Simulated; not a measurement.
# Mg3ZrN2: a trial structure relaxed, part 2 of 2

Aim: relax a trial structure of Mg3ZrN2 and see where it ends.

DFT PBE, scalar-relativistic, plane waves, PAW.

## Step 4: Another rough relaxation

The end of the coarse run is made exact in the group found at a tolerance of 0.06 Å and reduced to its primitive cell.

File input.yaml:

```yaml
crystal:
  lattice:
    - [6.2127969502, 0.0, 0.0]
    - [-3.1063984751, 5.3804399875, 0.0]
    - [0.0, 0.0, 2.72120705]
  atoms:
    - { symbol: Mg, position: [0.5, 0.0, 0.0] }
    - { symbol: Mg, position: [0.0, 0.5, 0.0] }
    - { symbol: Mg, position: [0.5, 0.5, 0.0] }
    - { symbol: Zr, position: [0.0, 0.0, 0.0] }
    - { symbol: "N", position: [0.3333333333, 0.6666666667, 0.5] }
    - { symbol: "N", position: [0.6666666667, 0.3333333333, 0.5] }
basis:
  ecutwfc: 420
kpoints:
  mp_grid: { grid: [3, 3, 6] }
hamiltonian:
  xc: pbe
scf:
  occupations: { method: gaussian, width: 0.1 }
  lower_state_search: "off"
output:
  forces: true
  stress: true
  eigenvalues: true
relax:
  adjacent_minimum: "off"
  f_tol: 0.04
  max_steps: 70
  cell: { stress_tol: 0.4 }
```

Command:

```console
$ dft run input.yaml --threads 1 --pin off --max-ram 2560MiB --backend cpu --events-out ev --progress --plain --runs-dir out
```

Output (excerpt; [...] marks lines left out):

```text
Warning: RAYON_NUM_THREADS=1 ignored (pool sized by the plan → 1); use --threads N
[...]
Pseudopotentials: kind: paw
Pseudopotential: Mg, paw, valence charge 10, recommended cutoff 420 eV (normal), Mg.paw
Pseudopotential: Zr, paw, valence charge 12, recommended cutoff 420 eV (normal), Zr.paw
Pseudopotential: N, paw, valence charge 5, recommended cutoff 420 eV (normal), N.paw
Functional definition: PBE
[...]
Crystal: 6 atoms, lattice volume = 90.963 Å³
Basis set: ecut = 420 eV, 1791 PW (Γ), exchange–correlation on 90×90×40 points (8 copies of the dense FFT grid, shifted against one another)
Bands: 32, of which v1, the nominal top of the filled ones, is band 26 counted from 1 (25 counted from 0)
Symmetry: 24 space group operations
Space group: P6/mmm (ITA 191), of the structure as read, at distance tolerance 4.5e-5 Å
k-points: 12 of 54
[...]
  atom   6  N     -0.00000000     0.00000000     0.00000000
[...]
--- Stress (GPa, compression-positive) ---
        0.145789      -0.000000       0.000000
       -0.000000       0.145789       0.000000
        0.000000       0.000000      -0.257399
  P = ⅓ Tr σ = 0.0114 GPa (0.114 kbar)
--- Band table (eV; the first three rows and the last of 12) ---
[...]
--- Relaxed structure (1 steps of the walk, 1 accepted, 1 SCFs on fresh bases) ---
  F+E_penalty+E_count = -10721.08469465 eV   max|allowed force component| = 4.356e-17 eV/Å   (the final SCF, on the basis selected at the relaxed cell)
  cell:  # Å, volume = 90.9634 Å³
    - [6.212796950241751, 0.0, 0.0]
    - [-3.1063984751208755, 5.380439987463842, 0.0]
    - [0.0, 0.0, 2.72120705]
  atoms:
    - { symbol: Mg, position: [0.5, 0.0, 0.0] }
    - { symbol: Mg, position: [0.0, 0.5, 0.0] }
    - { symbol: Mg, position: [0.5, 0.5, 0.0] }
    - { symbol: Zr, position: [0.0, 0.0, 0.0] }
    - { symbol: N, position: [0.3333333333333333, 0.6666666666666667, 0.5] }
    - { symbol: N, position: [0.6666666666666669, 0.3333333333333333, 0.5] }
```

It took 12 s on 1 thread of Intel Xeon at 2.50GHz (Skylake/Cascade Lake), shared host; peak memory 0.39 GiB.

The steps of the relaxation:

```csv
step,E - E(step 1) (eV/cell),largest force component (eV/Å),pressure (GPa),volume (Å³)
1,0.0000,0.0000,0.01,90.96
2,0.0000,0.0000,0.01,90.96
```

Step 1 is the start. Step 2 repeats the geometry before it on a plane-wave basis chosen anew for that cell, so its energy need not be comparable with the rows above.

|  | before | after | change |
| --- | --- | --- | --- |
| a (Å) | 6.213 | 6.213 | 0.0 % |
| b (Å) | 6.213 | 6.213 | 0.0 % |
| c (Å) | 2.721 | 2.721 | 0.0 % |
| volume (Å³/atom) | 15.16 | 15.16 | 0.0 % |
| shortest distance (Å) | 2.251 | 2.251 | 0.0 % |
| space group (0.01 Å) | P6/mmm | P6/mmm | same |

Forces and stress were held to the start's 24 operations: a distortion of lower symmetry was not tested.

## Step 5: Spin check on a coarse mesh

Changes to input.yaml since step 4:

```diff
@@ -9,3 +9,3 @@
     - { symbol: Mg, position: [0.5, 0.5, 0.0] }
-    - { symbol: Zr, position: [0.0, 0.0, 0.0] }
+    - { symbol: Zr, position: [0.0, 0.0, 0.0], spin: 1.0 }
     - { symbol: "N", position: [0.3333333333, 0.6666666667, 0.5] }
@@ -25,6 +25,4 @@
   eigenvalues: true
-relax:
-  adjacent_minimum: "off"
-  f_tol: 0.04
-  max_steps: 70
-  cell: { stress_tol: 0.4 }
+  populations: true
+magnetization:
+  spin_polarized: true
```

Command:

```console
$ dft run input.yaml --threads 1 --pin off --max-ram 2560MiB --backend cpu --events-out ev --progress --plain --runs-dir out
```

Output (excerpt; [...] marks lines left out):

```text
[...]
SCF converged after 19 iterations
Magnetization: 1.6189 μB (26.8095 up, 25.1905 down)
Absolute magnetization: 1.6202 μB (∫|ρ↑−ρ↓|, with the PAW one-centre terms)
Spin contamination: 0.0056 ħ² per cell (⟨S²⟩ above its minimum at these occupations)
Per-site moments (μB) at R_I (Å): [(0.011602769830088934, 0.9286118466808643), (0.01160276983008881, 0.928611846680864), (0.011602769830088865, 0.9286118466808646), (0.6396847723359019, 1.122497908125), (0.10076721371058983, 0.9286118466808643), (0.10076721371058973, 0.928611846680864)]
Free energy (F): -10721.136774 eV
[...]
E sigma→0 (E₀):  -10721.128610 eV
Entropy (-TS):   -0.016326 eV (-2.721 meV/atom)
Fermi energy:    9.229495 eV
[...]
--- Forces (eV/Å), atoms counted from 1 ---
  atom   1  Mg    -0.00000000    -0.00000000     0.00000000
  atom   2  Mg     0.00000000     0.00000000     0.00000000
  atom   3  Mg     0.00000000     0.00000000     0.00000000
  atom   4  Zr     0.00000000     0.00000000     0.00000000
  atom   5  N      0.00000000    -0.00000000     0.00000000
  atom   6  N     -0.00000000     0.00000000     0.00000000
[...]
--- Stress (GPa, compression-positive) ---
       -0.702849      -0.000000       0.000000
       -0.000000      -0.702849       0.000000
        0.000000       0.000000       3.689380
  P = ⅓ Tr σ = 0.7612 GPa (7.612 kbar)
--- Band table (eV; the first three rows and the last of 24) ---
[...]
--- Löwdin populations: 6 sites ---
  site symbol       q [e]    m [muB]
     0     Mg      8.6324     0.0082
     1     Mg      8.6324     0.0082
     2     Mg      8.6324     0.0082
     3     Zr     12.4601     1.3313
     4      N      6.5162     0.1076
     5      N      6.5162     0.1076
  spilling = 0.011738 (of n_electrons = 52.000000)
```

Wall time 17 s (1 thread of Intel Xeon at 2.50GHz (Skylake/Cascade Lake), shared host); peak memory 0.41 GiB.

Site by site:

| atom | moment in the atom's sphere (μB) | Löwdin electrons |
| --- | --- | --- |
| Mg1 | 0.01 | 8.63 |
| Mg2 | 0.01 | 8.63 |
| Mg3 | 0.01 | 8.63 |
| Zr4 | 0.64 | 12.46 |
| N5 | 0.10 | 6.52 |
| N6 | 0.10 | 6.52 |

The Löwdin counts miss 0.61 of the 52 electrons, which the atomic orbitals do not span, so they are no charges.

The same cell is solved with trial moments on Zr. The largest site moment that stays is 0.64 μB and the cell's total 1.62 μB. The workflow keeps spin only above 0.25 μB on a site, so spin is kept from here on.

## Step 6: Full relaxation

The end of the coarse run is made exact in the group found at a tolerance of 0.06 Å and reduced to its primitive cell.

File input.yaml:

```yaml
crystal:
  lattice:
    - [6.2127969502, 0.0, 0.0]
    - [-3.1063984751, 5.3804399875, 0.0]
    - [0.0, 0.0, 2.72120705]
  atoms:
    - { symbol: Mg, position: [0.5, 0.0, 0.0] }
    - { symbol: Mg, position: [0.0, 0.5, 0.0] }
    - { symbol: Mg, position: [0.5, 0.5, 0.0] }
    - { symbol: Zr, position: [0.0, 0.0, 0.0], spin: 0.7 }
    - { symbol: "N", position: [0.3333333333, 0.6666666667, 0.5], spin: 0.11 }
    - { symbol: "N", position: [0.6666666667, 0.3333333333, 0.5], spin: 0.11 }
basis:
  ecutwfc: 420
kpoints:
  mp_grid: { grid: [6, 6, 14] }
hamiltonian:
  xc: pbe
scf:
  occupations: { method: gaussian, width: 0.1 }
output:
  forces: true
  stress: true
  eigenvalues: true
  populations: true
magnetization:
  spin_polarized: true
relax:
  adjacent_minimum: "off"
  f_tol: 0.01
  max_steps: 80
  cell: { stress_tol: 0.05 }
```

Command:

```console
$ dft run input.yaml --threads 1 --pin off --max-ram 2560MiB --backend cpu --events-out ev --progress --plain --runs-dir out
```

Output (excerpt; [...] marks lines left out):

```text
Warning: RAYON_NUM_THREADS=1 ignored (pool sized by the plan → 1); use --threads N
[...]
[... 5 set-up lines as earlier in the session ...]
[...]
Crystal: 6 atoms, lattice volume = 90.963 Å³
Basis set: ecut = 420 eV, 1791 PW (Γ), exchange–correlation on 90×90×40 points (8 copies of the dense FFT grid, shifted against one another)
Bands: 33, of which v1, the nominal top of the filled ones, is band 26 counted from 1 (25 counted from 0)
[... 2 set-up lines as earlier in the session ...]
[...]
  F+E_penalty+E_count = -10721.16588681 eV   max|allowed force component| = 6.399e-17 eV/Å   (the final SCF, on the basis selected at the relaxed cell)
  cell:  # Å, volume = 90.9920 Å³
    - [6.131987764640197, 0.0, 0.0]
    - [-3.0659938823200985, 5.310457179873765, 0.0]
    - [0.0, 0.0, 2.794279648601558]
  atoms:
    - { symbol: Mg, position: [0.49999999999999994, 9.89334773080405e-35, 0.0] }
    - { symbol: Mg, position: [2.7755575615628914e-17, 0.5, 0.0] }
    - { symbol: Mg, position: [0.5, 0.5, 0.0] }
    - { symbol: Zr, position: [2.2414583323063945e-34, 1.0191639622185074e-34, 0.0] }
    - { symbol: N, position: [0.3333333333333333, 0.6666666666666667, 0.49999999999999994] }
    - { symbol: N, position: [0.6666666666666667, 0.33333333333333326, 0.49999999999999994] }
--- Löwdin populations: 6 sites ---
  site symbol       q [e]    m [muB]
     0     Mg      8.6329     0.0015
     1     Mg      8.6329     0.0015
     2     Mg      8.6329     0.0015
     3     Zr     12.4289     0.8745
     4      N      6.5317     0.3311
     5      N      6.5317     0.3311
  spilling = 0.011711 (of n_electrons = 52.000000)
```

It took 5 min on 1 thread of Intel Xeon at 2.50GHz (Skylake/Cascade Lake), shared host; peak memory 0.59 GiB.

The steps of the relaxation:

| step | E - E(step 1) (eV/cell) | largest force component (eV/Å) | pressure (GPa) | volume (Å³) |
| --- | --- | --- | --- | --- |
| 1 | 0.0000 | 0.0000 | 0.31 | 90.96 |
| 2 | -0.0500 | 0.0000 | 0.58 | 90.35 |
| 3 | -0.0505 | 0.0000 | 0.20 | 90.77 |
| 4 | -0.0504 | 0.0000 | 0.00 | 90.99 |
| 5 | -0.0513 | 0.0000 | 0.01 | 90.99 |
| 6 | -0.0513 | 0.0000 | 0.00 | 90.99 |
| 7 | -0.0513 | 0.0000 | 0.00 | 90.99 |

Step 1 is the start. Steps 5, 7 each repeat the geometry before them on a plane-wave basis chosen anew, so the energy can jump there without any move.

|  | before | after | change |
| --- | --- | --- | --- |
| a (Å) | 6.213 | 6.132 | -1.3 % |
| b (Å) | 6.213 | 6.132 | -1.3 % |
| c (Å) | 2.721 | 2.794 | +2.7 % |
| volume (Å³/atom) | 15.16 | 15.17 | 0.0 % |
| shortest distance (Å) | 2.251 | 2.255 | +0.2 % |
| space group (0.01 Å) | P6/mmm | P6/mmm | same |

The run keeps the 24 symmetry operations of the start, so it could not have lowered the symmetry.

By site:

| atom | moment in the atom's sphere (μB) | Löwdin electrons |
| --- | --- | --- |
| Mg1 | 0.01 | 8.63 |
| Mg2 | 0.01 | 8.63 |
| Mg3 | 0.01 | 8.63 |
| Zr4 | 0.39 | 12.43 |
| N5 | 0.29 | 6.53 |
| N6 | 0.29 | 6.53 |

The Löwdin counts miss 0.61 of the 52 electrons, which the atomic orbitals do not span, so they are no charges.

## Step 7: Variant: ecutwfc 500 eV, scf.algorithm density_mixing, lower_state_search light

File input.yaml:

```yaml
crystal:
  lattice:
    - [6.1319877646, 0.0, 0.0]
    - [-3.0659938823, 5.3104571799, 0.0]
    - [0.0, 0.0, 2.7942796486]
  atoms:
    - { symbol: Mg, position: [0.5, 0.0, 0.0] }
    - { symbol: Mg, position: [0.0, 0.5, 0.0] }
    - { symbol: Mg, position: [0.5, 0.5, 0.0] }
    - { symbol: Zr, position: [0.0, 0.0, 0.0], spin: 0.7 }
    - { symbol: "N", position: [0.3333333333, 0.6666666667, 0.5], spin: 0.11 }
    - { symbol: "N", position: [0.6666666667, 0.3333333333, 0.5], spin: 0.11 }
basis:
  ecutwfc: "500 eV"
kpoints:
  mp_grid: { grid: [6, 6, 14] }
hamiltonian:
  xc: pbe
scf:
  occupations: { method: gaussian, width: 0.1 }
  algorithm: density_mixing
  lower_state_search: light
output:
  forces: true
  eigenvalues: true
  stress: true
magnetization:
  spin_polarized: true
```

Command:

```console
$ dft run input.yaml --threads 1 --pin off --max-ram 2560MiB --backend cpu --events-out ev --progress --plain --runs-dir out
```

Output:

```text
Warning: RAYON_NUM_THREADS=1 ignored (pool sized by the plan → 1); use --threads N
[... 10 set-up lines as earlier in the session ...]
Crystal: 6 atoms, lattice volume = 90.992 Å³
Basis set: ecut = 500 eV, 2279 PW (Γ), exchange–correlation on 90×90×48 points (8 copies of the dense FFT grid, shifted against one another)
Bands: 33, of which v1, the nominal top of the filled ones, is band 26 counted from 1 (25 counted from 0)
[... 2 set-up lines as earlier in the session ...]
Magnetic group: BNS 191.233 (UNI 1463), of the structure as read, at distance tolerance 4.5e-5 Å
k-points: 56 of 504
[... 7 set-up lines as earlier in the session ...]
Initial density: superposition of atomic densities (chi_scale 0.1, normalization cell, long waves kept (reshape's long-wave potential 0.10 eV rms))
Starting moments: Σ|m| = 0.92 μB on 3 of 6 sites
[... 2 set-up lines as earlier in the session ...]
SCF iter   1: F=—  HF=-10720.999188 eV  |F-HF|=—  |Δ(HF+E_count)|=         —  Δρ=4.27e-2 (↑3.71e-2 ↓4.27e-2)  dr2=1.72e1  dr2_m=3.48e-2  M=0.411 μB ∫|m|=0.412 μB  β_m=0.30  ethr=3.10e-3  ⟨swp⟩=5.8  Hψ=15306  notcnv=0
Mixer restart at iter 1: flushing history
preconditioner: auto → Kerker (q_TF=auto, 2.485 Å⁻¹)  [metal: Δε(μ)=0.003 eV  Ē_g=6.692 eV  σ=0.100 eV  W_gap=0.01  n_scr=20 (ndim 8)  ℏωp=17.4 eV  f_vac=0.000  D(μ)=4.92/eV (n_scr^D=44)]
spin=Collinear: Kerker preconditioning applied to the charge; magnetization (m = ρ↑ − ρ↓) channel mixes plain (no charge-response kernel on spin).
SCF iter   2: F=—  HF=-10720.117336 eV  |F-HF|=—  |Δ(HF+E_count)|=   8.82e-1  Δρ=2.69e-2 (↑2.23e-2 ↓2.69e-2)  dr2=8.73e0  dr2_m=1.73e-2  M=0.393 μB ∫|m|=0.394 μB  β_m=0.56  ethr=3.10e-3  ⟨swp⟩=2.3  Hψ=5983  notcnv=0  defer=93
SCF iter   3: F=—  HF=-10720.164479 eV  |F-HF|=—  |Δ(HF+E_count)|=   4.71e-2  Δρ=1.62e-2 (↑1.62e-2 ↓1.04e-2)  dr2=7.39e-1  dr2_m=1.54e-2  M=0.477 μB ∫|m|=0.477 μB  β_m=0.78  ethr=3.10e-3  ⟨swp⟩=3.0  Hψ=6645  notcnv=0  defer=107
SCF iter   4: F=—  HF=-10721.127933 eV  |F-HF|=—  |Δ(HF+E_count)|=   9.63e-1  Δρ=8.45e-3 (↑8.45e-3 ↓4.05e-3)  dr2=1.67e-1  dr2_m=1.53e-2  M=0.758 μB ∫|m|=0.759 μB  β_m=0.89  ethr=1.42e-3  ⟨swp⟩=2.3  Hψ=6432  notcnv=0  defer=109
SCF iter   5: F=—  HF=-10721.156974 eV  |F-HF|=—  |Δ(HF+E_count)|=   2.90e-2  Δρ=2.04e-3 (↑1.88e-3 ↓2.04e-3)  dr2=6.51e-3  dr2_m=7.67e-4  M=0.981 μB ∫|m|=0.987 μB  β_m=0.94  ethr=3.20e-4  ⟨swp⟩=2.0  Hψ=5436  notcnv=0  defer=109
SCF iter   6: F=—  HF=-10721.166386 eV  |F-HF|=—  |Δ(HF+E_count)|=   9.41e-3  Δρ=1.57e-3 (↑1.24e-3 ↓1.57e-3)  dr2=2.29e-3  dr2_m=1.21e-3  M=1.124 μB ∫|m|=1.130 μB  β_m=0.97  ethr=1.25e-5  ⟨swp⟩=2.0  Hψ=7286  notcnv=0  defer=105
SCF iter   7: F=—  HF=-10721.170106 eV  |F-HF|=—  |Δ(HF+E_count)|=   3.72e-3  Δρ=1.10e-3 (↑1.10e-3 ↓9.80e-4)  dr2=1.80e-4  dr2_m=8.67e-4  M=1.238 μB ∫|m|=1.244 μB  β_m=0.98  ethr=4.40e-6  ⟨swp⟩=3.0  Hψ=6856  notcnv=0  defer=105
SCF iter   8: F=—  HF=-10721.172572 eV  |F-HF|=—  |Δ(HF+E_count)|=   2.47e-3  Δρ=7.73e-4 (↑7.73e-4 ↓7.02e-4)  dr2=9.85e-5  dr2_m=4.33e-4  M=1.347 μB ∫|m|=1.353 μB  β_m=0.99  ethr=3.47e-7  ⟨swp⟩=2.2  Hψ=6711  notcnv=0  defer=105
SCF iter   9: F=—  HF=-10721.175558 eV  |F-HF|=—  |Δ(HF+E_count)|=   2.99e-3  Δρ=3.39e-4 (↑2.09e-4 ↓3.39e-4)  dr2=2.95e-4  dr2_m=2.99e-5  M=1.530 μB ∫|m|=1.536 μB  β_m=1.00  ethr=1.89e-7  ⟨swp⟩=3.0  Hψ=8230  notcnv=0  defer=105
SCF iter  10: F=—  HF=-10721.175754 eV  |F-HF|=—  |Δ(HF+E_count)|=   1.96e-4  Δρ=7.62e-5 (↑7.32e-5 ↓7.62e-5)  dr2=7.82e-6  dr2_m=3.10e-6  M=1.560 μB ∫|m|=1.566 μB  β_m=1.00  ethr=1.89e-7  ⟨swp⟩=2.0  Hψ=5969  notcnv=0  defer=105
SCF iter  11: F=—  HF=-10721.175766 eV  |F-HF|=—  |Δ(HF+E_count)|=   1.18e-5  Δρ=1.59e-5 (↑1.25e-5 ↓1.59e-5)  dr2=4.74e-7  dr2_m=1.05e-7  M=1.576 μB ∫|m|=1.582 μB  β_m=1.00  ethr=1.50e-8  ⟨swp⟩=2.6  Hψ=6449  notcnv=0  defer=106
SCF iter  12: F=—  HF=-10721.175766 eV  |F-HF|=—  |Δ(HF+E_count)|=   2.72e-7  Δρ=7.33e-6 (↑5.88e-6 ↓7.33e-6)  dr2=9.38e-8  dr2_m=2.57e-8  M=1.574 μB ∫|m|=1.579 μB  β_m=1.00  ethr=9.12e-10  ⟨swp⟩=2.1  Hψ=5980  notcnv=0  defer=105
SCF iter  13: F=—  HF=-10721.175767 eV  |F-HF|=—  |Δ(HF+E_count)|=   7.14e-8  Δρ=3.72e-6 (↑3.72e-6 ↓3.61e-6)  dr2=8.16e-9  dr2_m=9.91e-9  M=1.575 μB ∫|m|=1.581 μB  β_m=0.99  ethr=1.80e-10  ⟨swp⟩=2.2  Hψ=6374  notcnv=0  defer=105
SCF iter  14: F=—  HF=-10721.175767 eV  |F-HF|=—  |Δ(HF+E_count)|=   4.31e-8  Δρ=8.18e-7 (↑5.56e-7 ↓8.18e-7)  dr2=1.07e-9  dr2_m=2.54e-10  M=1.575 μB ∫|m|=1.581 μB  β_m=0.99  ethr=1.57e-11  ⟨swp⟩=2.3  Hψ=6402  notcnv=0  defer=105
SCF iter  15: F=-10721.175767 eV  HF=-10721.175767 eV  |F-HF|=8.91e-11  |Δ(HF+E_count)|=  5.09e-11  Δρ=3.11e-7 (↑2.50e-7 ↓3.11e-7)  dr2=2.47e-10  dr2_m=4.00e-11  M=1.575 μB ∫|m|=1.580 μB  ethr=2.05e-12  ⟨swp⟩=7.7  Hψ=13446  notcnv=0
SCF 1 converged in 15 iterations: F = -10721.175767 eV  dr2 = 2.47e-10
SCF converged after 15 iterations
Magnetization: 1.5746 μB (26.7873 up, 25.2127 down)
Absolute magnetization: 1.5807 μB (∫|ρ↑−ρ↓|, with the PAW one-centre terms)
Spin contamination: 0.0103 ħ² per cell (⟨S²⟩ above its minimum at these occupations)
Per-site moments (μB) at R_I (Å): [(0.012014473524546581, 0.9302253819220491), (0.01201447352454658, 0.930225381922049), (0.012014473524546649, 0.9302253819220493), (0.38683852038314304, 1.1526403550475), (0.2907443930499581, 0.9302253819220491), (0.2907443930499581, 0.930225381922049)]
Free energy (F): -10721.175767 eV
Harris-Foulkes:  -10721.175767 eV  (|F-HF|=8.91e-11)
Internal energy: -10721.154154 eV  (E = F + TS)
E sigma→0 (E₀):  -10721.164960 eV
Entropy (-TS):   -0.021612 eV (-3.602 meV/atom)
Fermi energy:    9.176121 eV
--- Per-component energies (eV) ---
  E_band       = -1080.983376
  E_kinetic    = 817.018939
  E_local      = -5629.456531  (includes V_loc(G=0)·N_el)
  E_nonlocal   = 461.345711
  E_hartree    = 1962.587738
  E_xc         = -368.172430
  E_vxc        = -455.094658  (∫ρ·V_xc dr)
  E_paw        = -4084.134242  (= ΣΔE_a)
  E_vpaw       = -199.972029  (= ΣTr[D̂ρ^β])
  E_aug_tail   = 0.000038  (compensation charges beyond the density's cutoff)
  E_ewald      = -3880.343378
  E_smearing   = -0.021612  (= −TS)
  E_closure    = -0.000000  (closes the sum)
  Σ components = -10721.175767   (vs F -10721.175767, Δ=0.00e0)
--- Forces (eV/Å), atoms counted from 1 ---
  atom   1  Mg     0.00000000     0.00000000     0.00000000
  atom   2  Mg     0.00000000     0.00000000     0.00000000
  atom   3  Mg     0.00000000    -0.00000000     0.00000000
  atom   4  Zr     0.00000000     0.00000000     0.00000000
  atom   5  N      0.00000000    -0.00000000     0.00000000
  atom   6  N     -0.00000000     0.00000000     0.00000000
  max |Σ_I F_I| component: 9.25e-18 eV/Å
--- Stress (GPa, compression-positive) ---
        0.005280      -0.000000       0.000000
       -0.000000       0.005280       0.000000
        0.000000       0.000000       0.005179
  P = ⅓ Tr σ = 0.0052 GPa (0.052 kbar)
--- Band table (eV; the first three rows and the last of 112) ---
  k-point 0 ↑: bands = ["-65.9801", "-65.9773", "-65.9773", "-39.9563", "-32.8360", "-32.8360", "-32.8217", "-32.6868", "-32.6831", "-32.6831", "-32.6811", "-32.6444", "-32.6444", "-18.1901", "-18.1901", "-16.9829", "-5.1941", "-4.5014", "4.2062", "4.2062", "5.6069", "5.7673", "5.7673", "7.6315", "8.8791", "8.9007", "9.4916", "9.4916", "10.6695", "10.6695", "13.1713", "13.1713", "15.8101"]
  k-point 1 ↑: bands = ["-65.9797", "-65.9770", "-65.9770", "-39.9462", "-32.8356", "-32.8356", "-32.8214", "-32.6904", "-32.6866", "-32.6866", "-32.6806", "-32.6440", "-32.6440", "-18.1805", "-18.1805", "-17.0678", "-5.1385", "-4.4595", "4.2790", "4.2790", "5.7039", "5.8129", "5.8129", "7.7908", "8.6299", "8.6701", "9.5126", "9.5126", "10.5917", "10.5917", "13.0113", "13.0113", "15.8827"]
  k-point 2 ↑: bands = ["-65.9789", "-65.9761", "-65.9761", "-39.9180", "-32.8346", "-32.8346", "-32.8205", "-32.7007", "-32.6964", "-32.6964", "-32.6790", "-32.6429", "-32.6429", "-18.1537", "-18.1537", "-17.3008", "-4.9769", "-4.3385", "4.4927", "4.4927", "5.8813", "5.9434", "5.9434", "7.8449", "7.9397", "8.6690", "9.5657", "9.5657", "10.3302", "10.3302", "12.6935", "12.6935", "16.0303"]
  k-point 55 ↓: bands = ["-65.9658", "-65.9658", "-65.9645", "-39.4952", "-32.8128", "-32.8068", "-32.8068", "-32.7512", "-32.7512", "-32.7479", "-32.6519", "-32.6519", "-32.6356", "-18.2679", "-17.6717", "-17.6717", "-3.1843", "-3.1843", "4.6994", "4.6994", "6.1259", "6.5853", "6.5853", "7.9787", "8.8060", "8.8060", "9.0960", "10.5445", "10.5445", "12.6312", "12.6312", "12.6422", "15.3840"]
```

Wall time 76 s (1 thread of Intel Xeon at 2.50GHz (Skylake/Cascade Lake), shared host); peak memory 0.63 GiB.

| run | ending | energy change | pressure (GPa) | gap (eV) | abs. moment (μB) | force (eV/Å) | cycles | time |
| --- | --- | --- | --- | --- | --- | --- | --- | --- |
| step 6 | converged | 0 | 0.0 | 0.00 | 1.58 | 0.00 | - | 5 min |
| variant | converged | -1.6 meV/atom | 0.0 | 0.00 | 1.58 | 0.00 | 15 | 76 s |


## Step 8: Outcome

This closing draws on all 2 parts. Changes of volume or cell count from the first structure of part 1.

| quantity | value |
| --- | --- |
| symmetry at the end (tolerance 0.05 Å) | space group P6/mmm (No. 191) |
| conventional cell | a = 6.132 Å, b = 6.132 Å, c = 2.794 Å, α = 90.00°, β = 90.00°, γ = 120.00° |
| volume | 15.17 Å³/atom |
| energy over the elements (uncorrected; H, N, O, F and Cl as molecules) | +0.35 eV/atom |
| gap on the mesh | none (metal) |
| total moment | 1.57 μB/cell |

**Reading.** The space group P6/mmm (No. 191) is kept, and the volume per atom shrinks by 15.9 % from the first guess. The formation energy is positive, so the separate elements lie lower. No finished test with a distortion of lower symmetry is shown, so the end may be a saddle point. Other magnetic orders were not searched.
